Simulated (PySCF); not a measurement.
# C₅H₇B: core binding energies at several levels of theory, part 2 of 3

PySCF 2.14.0. Atoms count from 0.

**6. X-ray photoelectron lines: PBE, X2C**

Job settings and geometry (Å):

```
{"job": {"kind": "xps", "xc": "PBE"}, "charge": 0, "multiplicity": 1}
B      1.444818    -0.625885    -0.967534
C      0.410686    -0.953133     0.364721
C     -0.525882    -1.904061    -0.129714
C     -1.366243    -1.289459    -1.061270
C     -0.963732     0.045044    -1.191225
C      0.124583     0.299563    -0.316952
H      2.550021    -0.220949    -0.684195
H      1.232665    -1.219135    -1.991726
H      1.002795    -1.053481     1.274444
H     -0.527339    -2.963874     0.130284
H     -2.118575    -1.790164    -1.670047
H     -1.370181     0.767024    -1.901514
H      0.490785     1.281288    -0.017084
```

Level: delta-SCF UKS PBE, pcX-2 on the ionised atom, pcseg-1 elsewhere, spin-free X2C.

Log:

```text
ground state, core basis on atom 0 (B), 150 functions
  cycle   1  E = -219.23187180  |g| = 4.24e-01
  cycle   2  E = -219.15242552  |g| = 6.89e-01
  cycle   3  E = -219.28307958  |g| = 1.39e-01
  cycle   4  E = -219.28733175  |g| = 6.63e-02
  cycle   5  E = -219.28868629  |g| = 1.13e-02
  cycle   6  E = -219.28872376  |g| = 4.65e-03
  cycle   7  E = -219.28872980  |g| = 3.94e-04
  E(ground) = -219.28885233 Eh
hole in B 1s of atom 0
  cycle   1  E = -211.70586780  |g| = 1.18e+00
  cycle   2  E = -210.07457204  |g| = 2.05e+00
  cycle   3  E = -212.01434328  |g| = 4.64e-01
  cycle   4  E = -212.05027933  |g| = 4.05e-01
  cycle   5  E = -212.15033737  |g| = 7.12e-02
  cycle   6  E = -212.15271986  |g| = 2.37e-02
  cycle   7  E = -212.15289839  |g| = 1.54e-02
  cycle   8  E = -212.15301202  |g| = 6.82e-03
  cycle   9  E = -212.15303789  |g| = 2.60e-03
  cycle  10  E = -212.15304343  |g| = 9.78e-04
  cycle  11  E = -212.15304539  |g| = 7.94e-04
  cycle  12  E = -212.15304534  |g| = 2.19e-04
  E(ion) = -212.15317842 Eh   <S^2> = 0.7883   hole on atom = 1.000   binding energy = 194.172 eV
ground state, core basis on atom 1 (C), 150 functions
  cycle   1  E = -219.29612350  |g| = 7.39e-02
  cycle   2  E = -219.29585257  |g| = 3.64e-02
  cycle   3  E = -219.29531144  |g| = 5.60e-02
  cycle   4  E = -219.29616737  |g| = 1.26e-02
  cycle   5  E = -219.29621281  |g| = 1.09e-03
  cycle   6  E = -219.29621292  |g| = 5.03e-04
  cycle   7  E = -219.29621479  |g| = 1.62e-04
  E(ground) = -219.29617024 Eh
hole in C 1s of atom 1
  cycle   1  E = -208.07192585  |g| = 1.54e+00
  cycle   2  E = -206.59945694  |g| = 2.31e+00
  cycle   3  E = -208.45376194  |g| = 5.87e-01
  cycle   4  E = -208.42978622  |g| = 5.93e-01
  cycle   5  E = -208.63676858  |g| = 1.08e-01
  cycle   6  E = -208.63866591  |g| = 8.32e-02
  cycle   7  E = -208.64262308  |g| = 1.35e-02
  cycle   8  E = -208.64271709  |g| = 4.56e-03
  cycle   9  E = -208.64272959  |g| = 4.78e-04
  E(ion) = -208.64269000 Eh   <S^2> = 0.7609   hole on atom = 1.000   binding energy = 289.896 eV
ground state, core basis on atom 2 (C), 150 functions
  cycle   1  E = -219.29603159  |g| = 7.59e-02
  cycle   2  E = -219.29520854  |g| = 5.92e-02
  cycle   3  E = -219.29472890  |g| = 7.01e-02
  cycle   4  E = -219.29615579  |g| = 1.06e-02
  cycle   5  E = -219.29618886  |g| = 1.83e-03
  cycle   6  E = -219.29619155  |g| = 7.86e-04
  cycle   7  E = -219.29619064  |g| = 1.43e-04
  E(ground) = -219.29616555 Eh
hole in C 1s of atom 2
  cycle   1  E = -208.06087175  |g| = 1.53e+00
  cycle   2  E = -206.54670325  |g| = 2.32e+00
  cycle   3  E = -208.47560600  |g| = 5.60e-01
  cycle   4  E = -208.49639351  |g| = 5.03e-01
  cycle   5  E = -208.63480143  |g| = 1.32e-01
  cycle   6  E = -208.63775981  |g| = 1.00e-01
  cycle   7  E = -208.64363806  |g| = 2.39e-02
  cycle   8  E = -208.64392126  |g| = 8.91e-03
  cycle   9  E = -208.64396364  |g| = 1.74e-03
  cycle  10  E = -208.64396467  |g| = 8.16e-04
  cycle  11  E = -208.64396602  |g| = 3.07e-04
  E(ion) = -208.64386327 Eh   <S^2> = 0.7698   hole on atom = 1.000   binding energy = 289.864 eV
ground state, core basis on atom 3 (C), 150 functions
  cycle   1  E = -219.29589787  |g| = 7.47e-02
  cycle   2  E = -219.29546215  |g| = 4.59e-02
  cycle   3  E = -219.29511765  |g| = 5.72e-02
  cycle   4  E = -219.29598197  |g| = 1.03e-02
  cycle   5  E = -219.29601290  |g| = 1.01e-03
  cycle   6  E = -219.29601408  |g| = 5.21e-04
  cycle   7  E = -219.29601281  |g| = 1.89e-04
  E(ground) = -219.29603760 Eh
hole in C 1s of atom 3
  cycle   1  E = -208.08143598  |g| = 1.53e+00
  cycle   2  E = -206.41775912  |g| = 2.34e+00
  cycle   3  E = -208.35220986  |g| = 6.81e-01
  cycle   4  E = -208.38104005  |g| = 6.74e-01
  cycle   5  E = -208.65163404  |g| = 1.00e-01
  cycle   6  E = -208.65565215  |g| = 3.89e-02
  cycle   7  E = -208.65643936  |g| = 9.53e-03
  cycle   8  E = -208.65649106  |g| = 1.65e-03
  cycle   9  E = -208.65649342  |g| = 8.45e-04
  cycle  10  E = -208.65649245  |g| = 2.64e-04
  E(ion) = -208.65648950 Eh   <S^2> = 0.7636   hole on atom = 1.000   binding energy = 289.517 eV
```

Run time: 18 s. Hardware: 1 thread of Arm Neoverse V1, shared host; peak memory 0.56 GiB.

The holes in one table. −ε is the ground-state orbital energy:

| hole | stands for | environment | ΔSCF (eV) | −ε (eV) | ⟨S²⟩ |
| --- | --- | --- | --- | --- | --- |
| B1s on B0 | B0 |  | 194.17 | 177.0 | 0.788 |
| C1s on C1 | C1 | allylic sp3 CH bonded to B | 289.90 | 269.5 | 0.761 |
| C1s on C2 | C2, C5 | alkene CH | 289.86 | 269.8 | 0.770 |
| C1s on C3 | C3, C4 | alkene CH | 289.52 | 269.3 | 0.764 |

Each hole run stands for the others of its class of like atoms.

**7. X-ray photoelectron lines: HF, X2C**

Same as in step 6 but for these lines:

```diff
@@ -1,2 +1,2 @@
-{"job": {"kind": "xps", "xc": "PBE"}, "charge": 0, "multiplicity": 1}
+{"job": {"kind": "xps", "xc": "HF"}, "charge": 0, "multiplicity": 1}
 B      1.444818    -0.625885    -0.967534
```

With the program's defaults for keys left out, this is: delta-SCF UKS HF, pcX-2 on the ionised atom, pcseg-1 elsewhere, spin-free X2C.

Log:

```text
ground state, core basis on atom 0 (B), 150 functions
  cycle   1  E = -217.98903248  |g| = 4.21e-01
  cycle   2  E = -218.05610402  |g| = 1.35e-01
  cycle   3  E = -218.06189508  |g| = 6.25e-02
  cycle   4  E = -218.06307488  |g| = 7.46e-03
  cycle   5  E = -218.06311418  |g| = 3.16e-03
  cycle   6  E = -218.06312589  |g| = 1.75e-03
  cycle   7  E = -218.06312893  |g| = 7.27e-04
  cycle   8  E = -218.06312972  |g| = 2.54e-04
  E(ground) = -218.06312972 Eh
hole in B 1s of atom 0
  cycle   1  E = -210.46297744  |g| = 1.16e+00
  cycle   2  E = -210.65346768  |g| = 7.39e-01
  cycle   3  E = -210.89080402  |g| = 1.53e-01
  cycle   4  E = -210.90441505  |g| = 3.89e-02
  cycle   5  E = -210.90583642  |g| = 2.02e-02
  cycle   6  E = -210.90702091  |g| = 1.61e-02
  cycle   7  E = -210.90842686  |g| = 1.34e-02
  cycle   8  E = -210.90985951  |g| = 1.18e-02
  cycle   9  E = -210.91139788  |g| = 9.35e-03
  cycle  10  E = -210.91262850  |g| = 6.42e-03
  cycle  11  E = -210.91279512  |g| = 5.12e-03
  cycle  12  E = -210.91311591  |g| = 3.59e-03
  cycle  13  E = -210.91314751  |g| = 1.74e-03
  cycle  14  E = -210.91316495  |g| = 6.79e-04
  cycle  15  E = -210.91316711  |g| = 3.64e-04
  E(ion) = -210.91316711 Eh   <S^2> = 1.1888   hole on atom = 1.000   binding energy = 194.560 eV
ground state, core basis on atom 1 (C), 150 functions
  cycle   1  E = -218.07304850  |g| = 2.84e-02
  cycle   2  E = -218.07314902  |g| = 5.04e-03
  cycle   3  E = -218.07315557  |g| = 2.70e-03
  cycle   4  E = -218.07315756  |g| = 4.65e-04
  E(ground) = -218.07315756 Eh
hole in C 1s of atom 1
  cycle   1  E = -206.83292373  |g| = 1.51e+00
  cycle   2  E = -207.12124820  |g| = 8.96e-01
  cycle   3  E = -207.39454433  |g| = 1.38e-01
  cycle   4  E = -207.40323719  |g| = 3.83e-02
  cycle   5  E = -207.40421268  |g| = 1.68e-02
  cycle   6  E = -207.40468695  |g| = 9.00e-03
  cycle   7  E = -207.40491123  |g| = 3.86e-03
  cycle   8  E = -207.40495377  |g| = 2.79e-03
  cycle   9  E = -207.40498318  |g| = 2.33e-03
  cycle  10  E = -207.40501955  |g| = 2.13e-03
  cycle  11  E = -207.40505941  |g| = 1.97e-03
  cycle  12  E = -207.40512876  |g| = 1.71e-03
  cycle  13  E = -207.40521623  |g| = 1.38e-03
  cycle  14  E = -207.40526197  |g| = 1.03e-03
  cycle  15  E = -207.40529527  |g| = 6.02e-04
  cycle  16  E = -207.40530157  |g| = 2.52e-04
  E(ion) = -207.40530157 Eh   <S^2> = 0.8468   hole on atom = 1.000   binding energy = 290.287 eV
ground state, core basis on atom 2 (C), 150 functions
  cycle   1  E = -218.07154588  |g| = 2.87e-02
  cycle   2  E = -218.07165038  |g| = 8.22e-03
  cycle   3  E = -218.07166507  |g| = 4.19e-03
  cycle   4  E = -218.07166997  |g| = 5.94e-04
  cycle   5  E = -218.07167017  |g| = 2.30e-04
  E(ground) = -218.07167017 Eh
hole in C 1s of atom 2
  cycle   1  E = -206.80165218  |g| = 1.50e+00
  cycle   2  E = -207.03143409  |g| = 1.00e+00
  cycle   3  E = -207.37776234  |g| = 1.50e-01
  cycle   4  E = -207.38976788  |g| = 4.66e-02
  cycle   5  E = -207.39163431  |g| = 2.48e-02
  cycle   6  E = -207.39316486  |g| = 1.66e-02
  cycle   7  E = -207.39445597  |g| = 1.29e-02
  cycle   8  E = -207.39521033  |g| = 1.20e-02
  cycle   9  E = -207.39631512  |g| = 1.07e-02
  cycle  10  E = -207.39829410  |g| = 7.02e-03
  cycle  11  E = -207.39895762  |g| = 3.60e-03
  cycle  12  E = -207.39890926  |g| = 3.37e-03
  cycle  13  E = -207.39901152  |g| = 1.48e-03
  cycle  14  E = -207.39901884  |g| = 5.74e-04
  cycle  15  E = -207.39902045  |g| = 3.89e-04
  E(ion) = -207.39902045 Eh   <S^2> = 1.1786   hole on atom = 1.000   binding energy = 290.418 eV
ground state, core basis on atom 3 (C), 150 functions
  cycle   1  E = -218.07155113  |g| = 2.80e-02
  cycle   2  E = -218.07164519  |g| = 6.66e-03
  cycle   3  E = -218.07165555  |g| = 3.82e-03
  cycle   4  E = -218.07165946  |g| = 6.05e-04
  cycle   5  E = -218.07165971  |g| = 2.50e-04
  E(ground) = -218.07165971 Eh
hole in C 1s of atom 3
  cycle   1  E = -206.83758500  |g| = 1.50e+00
  cycle   2  E = -207.12863508  |g| = 8.92e-01
  cycle   3  E = -207.40155455  |g| = 1.40e-01
  cycle   4  E = -207.41051767  |g| = 4.44e-02
  cycle   5  E = -207.41186201  |g| = 1.94e-02
  cycle   6  E = -207.41257312  |g| = 1.14e-02
  cycle   7  E = -207.41305667  |g| = 7.24e-03
  cycle   8  E = -207.41328239  |g| = 6.03e-03
  cycle   9  E = -207.41353624  |g| = 5.14e-03
  cycle  10  E = -207.41391428  |g| = 4.20e-03
  cycle  11  E = -207.41432968  |g| = 2.49e-03
  cycle  12  E = -207.41444918  |g| = 8.05e-04
  cycle  13  E = -207.41445097  |g| = 4.32e-04
  E(ion) = -207.41445097 Eh   <S^2> = 0.9364   hole on atom = 1.000   binding energy = 289.997 eV
```

It took 19 s on 1 thread of Arm Neoverse V1, shared host; peak memory 0.51 GiB.

The holes in one table. −ε is the ground-state orbital energy:

| hole | stands for | environment | ΔSCF (eV) | −ε (eV) | ⟨S²⟩ |
| --- | --- | --- | --- | --- | --- |
| B1s on B0 | B0 |  | 194.56 (doubtful) | 206.8 | 1.189 |
| C1s on C1 | C1 | allylic sp3 CH bonded to B | 290.29 | 305.9 | 0.847 |
| C1s on C2 | C2, C5 | alkene CH | 290.42 (doubtful) | 306.7 | 1.179 |
| C1s on C3 | C3, C4 | alkene CH | 290.00 (doubtful) | 305.7 | 0.936 |

Each hole run stands for the others of its class of like atoms.

Doubtful: the ion did not converge, its hole moved, or its ⟨S²⟩ is well above 0.75. Rows just under that mark are hardly safer.

**8. Core-electron binding energies: SCAN, X2C**

Same as in step 7 but for these lines:

```diff
@@ -1,2 +1,2 @@
-{"job": {"kind": "xps", "xc": "HF"}, "charge": 0, "multiplicity": 1}
+{"job": {"kind": "xps", "basis": "pcX-1"}, "charge": 0, "multiplicity": 1}
 B      1.444818    -0.625885    -0.967534
```

Level: delta-SCF UKS SCAN, pcX-1 on the ionised atom, pcseg-1 elsewhere, spin-free X2C.

Log:

```text
ground state, core basis on atom 0 (B), 129 functions
  cycle   1  E = -219.40682461  |g| = 4.00e-01
  cycle   2  E = -219.37407524  |g| = 5.38e-01
  cycle   3  E = -219.45340613  |g| = 7.92e-02
  cycle   4  E = -219.45403616  |g| = 6.04e-02
  cycle   5  E = -219.45515610  |g| = 1.02e-02
  cycle   6  E = -219.45518552  |g| = 4.62e-03
  cycle   7  E = -219.45519103  |g| = 7.11e-04
  cycle   8  E = -219.45519072  |g| = 5.07e-04
  cycle   9  E = -219.45519091  |g| = 9.76e-05
  E(ground) = -219.46661356 Eh
hole in B 1s of atom 0
  cycle   1  E = -211.85705523  |g| = 1.17e+00
  cycle   2  E = -210.63036041  |g| = 1.81e+00
  cycle   3  E = -212.15722589  |g| = 4.49e-01
  cycle   4  E = -212.22491612  |g| = 3.25e-01
  cycle   5  E = -212.29089014  |g| = 5.61e-02
  cycle   6  E = -212.29269466  |g| = 2.00e-02
  cycle   7  E = -212.29310019  |g| = 1.57e-02
  cycle   8  E = -212.29333656  |g| = 9.94e-03
  cycle   9  E = -212.29345211  |g| = 8.01e-03
  cycle  10  E = -212.29357709  |g| = 4.85e-03
  cycle  11  E = -212.29363529  |g| = 2.61e-03
  cycle  12  E = -212.29364984  |g| = 2.05e-03
  cycle  13  E = -212.29365759  |g| = 1.31e-03
  cycle  14  E = -212.29366471  |g| = 5.37e-04
  cycle  15  E = -212.29366588  |g| = 4.80e-04
  E(ion) = -212.30508068 Eh   <S^2> = 0.8730   hole on atom = 1.000   binding energy = 194.875 eV
ground state, core basis on atom 1 (C), 129 functions
  cycle   1  E = -219.45782889  |g| = 3.07e-02
  cycle   2  E = -219.45753616  |g| = 4.30e-02
  cycle   3  E = -219.45796230  |g| = 1.09e-02
  cycle   4  E = -219.45798464  |g| = 6.80e-03
  cycle   5  E = -219.45799966  |g| = 9.12e-04
  cycle   6  E = -219.45799959  |g| = 4.99e-04
  E(ground) = -219.46788746 Eh
hole in C 1s of atom 1
  cycle   1  E = -208.20155660  |g| = 1.52e+00
  cycle   2  E = -207.20780234  |g| = 2.00e+00
  cycle   3  E = -208.61782706  |g| = 5.44e-01
  cycle   4  E = -208.65306985  |g| = 4.45e-01
  cycle   5  E = -208.77254598  |g| = 8.78e-02
  cycle   6  E = -208.77474435  |g| = 5.54e-02
  cycle   7  E = -208.77656371  |g| = 1.07e-02
  cycle   8  E = -208.77663309  |g| = 4.08e-03
  cycle   9  E = -208.77664570  |g| = 1.85e-03
  cycle  10  E = -208.77664928  |g| = 1.17e-03
  cycle  11  E = -208.77665176  |g| = 7.37e-04
  cycle  12  E = -208.77665371  |g| = 4.85e-04
  E(ion) = -208.78570417 Eh   <S^2> = 0.7697   hole on atom = 1.000   binding energy = 290.677 eV
ground state, core basis on atom 2 (C), 129 functions
  cycle   1  E = -219.45750413  |g| = 4.59e-02
  cycle   2  E = -219.45631097  |g| = 7.96e-02
  cycle   3  E = -219.45789823  |g| = 1.56e-02
  cycle   4  E = -219.45796890  |g| = 5.93e-03
  cycle   5  E = -219.45797980  |g| = 1.69e-03
  cycle   6  E = -219.45798057  |g| = 5.98e-04
  cycle   7  E = -219.45798109  |g| = 1.61e-04
  E(ground) = -219.46758401 Eh
hole in C 1s of atom 2
  cycle   1  E = -208.18581540  |g| = 1.51e+00
  cycle   2  E = -207.10257245  |g| = 2.04e+00
  cycle   3  E = -208.62045947  |g| = 5.39e-01
  cycle   4  E = -208.68530635  |g| = 3.86e-01
  cycle   5  E = -208.76818236  |g| = 1.16e-01
  cycle   6  E = -208.77158157  |g| = 7.78e-02
  cycle   7  E = -208.77532437  |g| = 1.64e-02
  cycle   8  E = -208.77552749  |g| = 7.74e-03
  cycle   9  E = -208.77561031  |g| = 4.97e-03
  cycle  10  E = -208.77570467  |g| = 3.97e-03
  cycle  11  E = -208.77575629  |g| = 2.55e-03
  cycle  12  E = -208.77578591  |g| = 1.48e-03
  cycle  13  E = -208.77578890  |g| = 7.00e-04
  cycle  14  E = -208.77578940  |g| = 4.69e-04
  E(ion) = -208.78492696 Eh   <S^2> = 0.8145   hole on atom = 1.000   binding energy = 290.690 eV
ground state, core basis on atom 3 (C), 129 functions
  cycle   1  E = -219.45735777  |g| = 5.17e-02
  cycle   2  E = -219.45582417  |g| = 9.03e-02
  cycle   3  E = -219.45795687  |g| = 1.01e-02
  cycle   4  E = -219.45797141  |g| = 7.40e-03
  cycle   5  E = -219.45798650  |g| = 1.38e-03
  cycle   6  E = -219.45798831  |g| = 6.10e-04
  cycle   7  E = -219.45798879  |g| = 1.97e-04
  E(ground) = -219.46785429 Eh
hole in C 1s of atom 3
  cycle   1  E = -208.21019130  |g| = 1.51e+00
  cycle   2  E = -207.09806040  |g| = 2.01e+00
  cycle   3  E = -208.54717297  |g| = 6.22e-01
  cycle   4  E = -208.62178845  |g| = 5.17e-01
  cycle   5  E = -208.78587780  |g| = 8.58e-02
  cycle   6  E = -208.78870977  |g| = 2.39e-02
  cycle   7  E = -208.78904760  |g| = 7.93e-03
  cycle   8  E = -208.78910496  |g| = 3.42e-03
  cycle   9  E = -208.78913152  |g| = 2.71e-03
  cycle  10  E = -208.78914977  |g| = 2.13e-03
  cycle  11  E = -208.78916188  |g| = 1.47e-03
  cycle  12  E = -208.78916791  |g| = 8.16e-04
  cycle  13  E = -208.78917036  |g| = 2.92e-04
  E(ion) = -208.79838914 Eh   <S^2> = 0.7816   hole on atom = 1.000   binding energy = 290.331 eV
```

Wall time 28 s (1 thread of Arm Neoverse V1, shared host); peak memory 0.51 GiB.

Binding energies by hole, beside the orbital energy of the ground state; the difference holds orbital relaxation and, for a density functional, its self-interaction error:

| hole | stands for | environment | ΔSCF (eV) | −ε (eV) | ⟨S²⟩ |
| --- | --- | --- | --- | --- | --- |
| B1s on B0 | B0 |  | 194.88 (doubtful) | 179.8 | 0.873 |
| C1s on C1 | C1 | allylic sp3 CH bonded to B | 290.68 | 273.9 | 0.770 |
| C1s on C2 | C2, C5 | alkene CH | 290.69 | 274.4 | 0.814 |
| C1s on C3 | C3, C4 | alkene CH | 290.33 | 273.7 | 0.782 |

Each hole run stands for the others of its class of like atoms.

Doubtful: the ion did not converge, its hole moved, or its ⟨S²⟩ is well above 0.75.

**9. X-ray photoelectron lines: SCAN, X2C**

Same as in step 8 but for these lines:

```diff
@@ -1,2 +1,2 @@
-{"job": {"kind": "xps", "basis": "pcX-1"}, "charge": 0, "multiplicity": 1}
+{"job": {"kind": "xps", "basis": "def2-TZVP"}, "charge": 0, "multiplicity": 1}
 B      1.444818    -0.625885    -0.967534
```

With the program's defaults for keys left out, this is: delta-SCF UKS SCAN, def2-TZVP on the ionised atom, pcseg-1 elsewhere, spin-free X2C.

Log:

```text
ground state, core basis on atom 0 (B), 136 functions
  cycle   1  E = -219.41825245  |g| = 4.13e-01
  cycle   2  E = -219.37792912  |g| = 5.71e-01
  cycle   3  E = -219.46741957  |g| = 9.02e-02
  cycle   4  E = -219.46846678  |g| = 6.51e-02
  cycle   5  E = -219.46978034  |g| = 9.97e-03
  cycle   6  E = -219.46980730  |g| = 4.88e-03
  cycle   7  E = -219.46981530  |g| = 8.15e-04
  cycle   8  E = -219.46981385  |g| = 5.05e-04
  cycle   9  E = -219.46981463  |g| = 1.06e-04
  E(ground) = -219.48137203 Eh
hole in B 1s of atom 0
  cycle   1  E = -211.86846809  |g| = 1.15e+00
  cycle   2  E = -210.70273698  |g| = 1.67e+00
  cycle   3  E = -212.10415958  |g| = 5.23e-01
  cycle   4  E = -212.23775172  |g| = 2.92e-01
  cycle   5  E = -212.28996597  |g| = 6.61e-02
  cycle   6  E = -212.29250519  |g| = 2.08e-02
  cycle   7  E = -212.29294318  |g| = 1.32e-02
  cycle   8  E = -212.29318635  |g| = 9.39e-03
  cycle   9  E = -212.29333327  |g| = 8.34e-03
  cycle  10  E = -212.29349344  |g| = 5.18e-03
  cycle  11  E = -212.29354919  |g| = 2.49e-03
  cycle  12  E = -212.29357050  |g| = 1.50e-03
  cycle  13  E = -212.29358097  |g| = 9.52e-04
  cycle  14  E = -212.29358547  |g| = 8.06e-04
  cycle  15  E = -212.29358649  |g| = 3.91e-04
  E(ion) = -212.30564464 Eh   <S^2> = 0.8696   hole on atom = 1.000   binding energy = 195.261 eV
ground state, core basis on atom 1 (C), 136 functions
  cycle   1  E = -219.47793251  |g| = 2.04e-02
  cycle   2  E = -219.47751689  |g| = 4.11e-02
  cycle   3  E = -219.47803452  |g| = 6.30e-03
  cycle   4  E = -219.47804613  |g| = 2.79e-03
  cycle   5  E = -219.47804611  |g| = 4.63e-04
  E(ground) = -219.48848445 Eh
hole in C 1s of atom 1
  cycle   1  E = -208.22086222  |g| = 1.49e+00
  cycle   2  E = -207.21625543  |g| = 1.90e+00
  cycle   3  E = -208.58809795  |g| = 5.96e-01
  cycle   4  E = -208.66795752  |g| = 4.30e-01
  cycle   5  E = -208.77886634  |g| = 8.74e-02
  cycle   6  E = -208.78122604  |g| = 5.40e-02
  cycle   7  E = -208.78293366  |g| = 1.14e-02
  cycle   8  E = -208.78301241  |g| = 4.45e-03
  cycle   9  E = -208.78302721  |g| = 2.21e-03
  cycle  10  E = -208.78303283  |g| = 1.37e-03
  cycle  11  E = -208.78303572  |g| = 8.46e-04
  cycle  12  E = -208.78303765  |g| = 5.64e-04
  cycle  13  E = -208.78303946  |g| = 4.25e-04
  E(ion) = -208.79222264 Eh   <S^2> = 0.7694   hole on atom = 1.000   binding energy = 291.060 eV
ground state, core basis on atom 2 (C), 136 functions
  cycle   1  E = -219.47782449  |g| = 2.32e-02
  cycle   2  E = -219.47763316  |g| = 3.55e-02
  cycle   3  E = -219.47794117  |g| = 7.27e-03
  cycle   4  E = -219.47795226  |g| = 4.39e-03
  cycle   5  E = -219.47795799  |g| = 6.98e-04
  cycle   6  E = -219.47795930  |g| = 3.79e-04
  E(ground) = -219.48811781 Eh
hole in C 1s of atom 2
  cycle   1  E = -208.20536902  |g| = 1.48e+00
  cycle   2  E = -207.11386855  |g| = 1.93e+00
  cycle   3  E = -208.57079343  |g| = 6.19e-01
  cycle   4  E = -208.70155548  |g| = 3.64e-01
  cycle   5  E = -208.77333215  |g| = 1.26e-01
  cycle   6  E = -208.77785983  |g| = 7.85e-02
  cycle   7  E = -208.78163918  |g| = 1.64e-02
  cycle   8  E = -208.78184599  |g| = 8.11e-03
  cycle   9  E = -208.78193518  |g| = 5.11e-03
  cycle  10  E = -208.78202638  |g| = 4.17e-03
  cycle  11  E = -208.78208396  |g| = 2.98e-03
  cycle  12  E = -208.78213061  |g| = 1.79e-03
  cycle  13  E = -208.78213790  |g| = 7.92e-04
  cycle  14  E = -208.78213873  |g| = 5.85e-04
  cycle  15  E = -208.78213956  |g| = 2.80e-04
  E(ion) = -208.79131874 Eh   <S^2> = 0.8154   hole on atom = 1.000   binding energy = 291.075 eV
ground state, core basis on atom 3 (C), 136 functions
  cycle   1  E = -219.47750904  |g| = 2.95e-02
  cycle   2  E = -219.47699854  |g| = 5.24e-02
  cycle   3  E = -219.47772351  |g| = 6.87e-03
  cycle   4  E = -219.47773416  |g| = 4.42e-03
  cycle   5  E = -219.47773776  |g| = 1.01e-03
  cycle   6  E = -219.47773837  |g| = 4.27e-04
  E(ground) = -219.48817066 Eh
hole in C 1s of atom 3
  cycle   1  E = -208.22903625  |g| = 1.48e+00
  cycle   2  E = -207.09771633  |g| = 1.91e+00
  cycle   3  E = -208.50748127  |g| = 6.73e-01
  cycle   4  E = -208.64812390  |g| = 4.86e-01
  cycle   5  E = -208.79106244  |g| = 9.41e-02
  cycle   6  E = -208.79469070  |g| = 2.43e-02
  cycle   7  E = -208.79504429  |g| = 8.44e-03
  cycle   8  E = -208.79511411  |g| = 3.93e-03
  cycle   9  E = -208.79514730  |g| = 3.03e-03
  cycle  10  E = -208.79517387  |g| = 2.38e-03
  cycle  11  E = -208.79519303  |g| = 1.65e-03
  cycle  12  E = -208.79519980  |g| = 1.11e-03
  cycle  13  E = -208.79520266  |g| = 3.30e-04
  E(ion) = -208.80450816 Eh   <S^2> = 0.7832   hole on atom = 1.000   binding energy = 290.717 eV
```

It took 32 s on 1 thread of Arm Neoverse V1, shared host; peak memory 0.51 GiB.

Binding energies by hole, beside the orbital energy of the ground state; the difference holds orbital relaxation and, for a density functional, its self-interaction error:

| hole | stands for | environment | ΔSCF (eV) | −ε (eV) | ⟨S²⟩ |
| --- | --- | --- | --- | --- | --- |
| B1s on B0 | B0 |  | 195.26 (doubtful) | 179.9 | 0.870 |
| C1s on C1 | C1 | allylic sp3 CH bonded to B | 291.06 | 273.9 | 0.769 |
| C1s on C2 | C2, C5 | alkene CH | 291.07 | 274.4 | 0.815 |
| C1s on C3 | C3, C4 | alkene CH | 290.72 | 273.7 | 0.783 |

Each hole run stands for the others of its class of like atoms.

Doubtful: the ion did not converge, its hole moved, or its ⟨S²⟩ is well above 0.75.

(Continued in part 3 of 3.)
